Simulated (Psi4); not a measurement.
# M06-2X/def2-TZVPD (core potential, sweep point 3) run of IF (iodine monofluoride)

What is the vertical ionisation energy of IF (iodine monofluoride) at M06-2X/def2-TZVPD (core potential, sweep point 3)? 

Program for the calculation: Psi4 1.11.

4 further runs of the same task are left out: 4 set aside as unsound or not needed.

## Step 1: The structure to begin with

IF has 2 atoms, charge 0, and is taken as a singlet. As SMILES, `FI`. The bond length is the measured one.

Bond lengths: F1–I2 1.910 Å.

## Step 2: The energy at M06-2X/def2-TZVPD (core potential, sweep point 3)

job.dat

```
memory 1600 MB

molecule system {
  F      0.00000000     0.00000000     0.00000000
  I      0.00000000     0.00000000     3.60892147
  units bohr
  symmetry c1
}

set {
  basis def2-TZVPD
  puream true
  scf_type pk
  dft_radial_points 35
  dft_spherical_points 110
}

E, wfn = energy("m06-2x", return_wfn=True)
print_variables()
```

Command:

```
$ psi4 -n 1 job.dat job.out
```

job.out:

```text
[...]
    !!!  WARNING: ECP capability is in beta. Please check occupations closely.  !!!
[...]
  Running in c1 symmetry.
[...]
  Nuclear repulsion =   62.345496257085365
[...]
  Multiplicity = 1
[...]
  Nalpha       = 17
  Nbeta        = 17
[...]
    Number of basis functions: 99
[...]
   @RKS iter   1:  -397.19496943707338   -2.29418e+00   7.89507e-03 ADIIS/DIIS
[...]
   @RKS iter   8:  -397.42430630270104   -3.26738e-08   7.15098e-07 DIIS
[...]
    Orbital Energies [Eh]
    ---------------------
    Doubly Occupied:
       1A    -25.252896     2A     -7.171451     3A     -5.165643
       4A     -5.147626     5A     -5.147626     6A     -2.128150
       7A     -2.120005     8A     -2.120005     9A     -2.104214
      10A     -2.104206    11A     -1.323088    12A     -0.806725
      13A     -0.545794    14A     -0.540532    15A     -0.540532
      16A     -0.344656    17A     -0.344656
[...]
  @RKS Final Energy:  -397.42430630270104
   => Energetics <=
    Nuclear Repulsion Energy =             62.3454962570853652
    One-Electron Energy =                -780.9748605795597314
    Two-Electron Energy =                 336.8958451530634193
    DFT Exchange-Correlation Energy =     -15.6907871332901205
    Empirical Dispersion Energy =           0.0000000000000000
    VV10 Nonlocal Energy =                  0.0000000000000000
    Total Energy =                       -397.4243063027010407
[...]
 Multipole Moments:
 ------------------------------------------------------------------------------------
     Multipole            Electronic (a.u.)      Nuclear  (a.u.)        Total (a.u.)
 ------------------------------------------------------------------------------------
 L = 1.  Multiply by 2.5417464519 to convert [e a0] to [Debye]
 Dipole X            :          0.0000014            0.0000000            0.0000014
 Dipole Y            :          0.0000026            0.0000000            0.0000026
 Dipole Z            :         17.3026324          -16.5027648            0.7998676
 Magnitude           :                                                    0.7998676
[...]
```

Wall time 2.3 s (1 thread of AMD EPYC 9R45 (Zen 5), shared host); peak memory 0.44 GiB.

## Step 3: The doublet cation

calc.in

```
memory 1600 mb

molecule geom {
  1 2
  F      0.00000000     0.00000000     0.00000000
  I      0.00000000     0.00000000     3.60892147
  units au
  symmetry c1
}

set {
  basis def2-TZVPD
  reference uks
  puream true
  scf_type pk
  dft_radial_points 35
  dft_spherical_points 110
  maxiter 150
}

e_tot = energy('m06-2x')
```

Command:

```
$ psi4 calc.in calc.out -n 1
```

calc.out:

```text
[...]
    !!!  WARNING: ECP capability is in beta. Please check occupations closely.  !!!
[...]
  Running in c1 symmetry.
[...]
  Nuclear repulsion =   62.345496257085365
[...]
  Multiplicity = 2
[...]
  Nalpha       = 17
  Nbeta        = 16
[...]
    Number of basis functions: 99
[...]
   @UKS iter   1:  -396.91976102880210   -2.01897e+00   6.05843e-03 ADIIS/DIIS
[...]
   @UKS iter  11:  -397.03009600296787   -7.32913e-08   2.84075e-07 DIIS
[...]
   @S^2 Observed:                7.568929043E-01
[...]
    Orbital Energies [Eh]
    ---------------------
    Alpha Occupied:
       1A    -25.538758     2A     -7.516132     3A     -5.507170
       4A     -5.503013     5A     -5.484529     6A     -2.473839
       7A     -2.471341     8A     -2.455505     9A     -2.452350
      10A     -2.448594    11A     -1.599092    12A     -1.140152
      13A     -0.822460    14A     -0.821954    15A     -0.810537
      16A     -0.683291    17A     -0.645072
    Alpha Virtual:
      18A     -0.373111    19A     -0.159249    20A     -0.117581
      21A     -0.111552    22A     -0.108219    23A     -0.107339
      24A     -0.105101    25A     -0.088910    26A     -0.080923
[...]
  @UKS Final Energy:  -397.03009600296787
   => Energetics <=
    Nuclear Repulsion Energy =             62.3454962570853652
    One-Electron Energy =                -770.2389987920142858
    Two-Electron Energy =                 326.3985262873043212
    DFT Exchange-Correlation Energy =     -15.5351197553433433
    Empirical Dispersion Energy =           0.0000000000000000
    VV10 Nonlocal Energy =                  0.0000000000000000
    Total Energy =                       -397.0300960029678663
[...]
 Multipole Moments:
 ------------------------------------------------------------------------------------
     Multipole            Electronic (a.u.)      Nuclear  (a.u.)        Total (a.u.)
 ------------------------------------------------------------------------------------
 L = 1.  Multiply by 2.5417464519 to convert [e a0] to [Debye]
 Dipole X            :         -0.0000016            0.0000000           -0.0000016
 Dipole Y            :          0.0000069            0.0000000            0.0000069
 Dipole Z            :         17.4438043          -16.5027648            0.9410394
 Magnitude           :                                                    0.9410394
[...]
```

Wall time 3 s (1 thread of AMD EPYC 9R45 (Zen 5), shared host); peak memory 0.44 GiB.

## Step 4: Summary of results

At M06-2X/def2-TZVPD (core potential, sweep point 3):

```
                                          quantity          value
                          singlet IF: total energy  -397.42431 Eh
                         singlet IF: dipole moment         2.03 D
                           singlet IF: HOMO energy       -9.38 eV
                           singlet IF: LUMO energy       -2.47 eV
                         singlet IF: HOMO–LUMO gap        6.91 eV
                      doublet cation: total energy  -397.03010 Eh
doublet cation: HOMO energy (highest over α and β)      -17.11 eV
 doublet cation: LUMO energy (lowest over α and β)      -12.00 eV
                              doublet cation: ⟨S²⟩          0.757
vertical ionisation energy (to the doublet cation)      10.727 eV
```

In words: The vertical ionisation energy comes to 10.73 eV (247 kcal/mol). −ε(HOMO) before ionisation, 9.38 eV, is 1.35 eV below this ionisation energy.
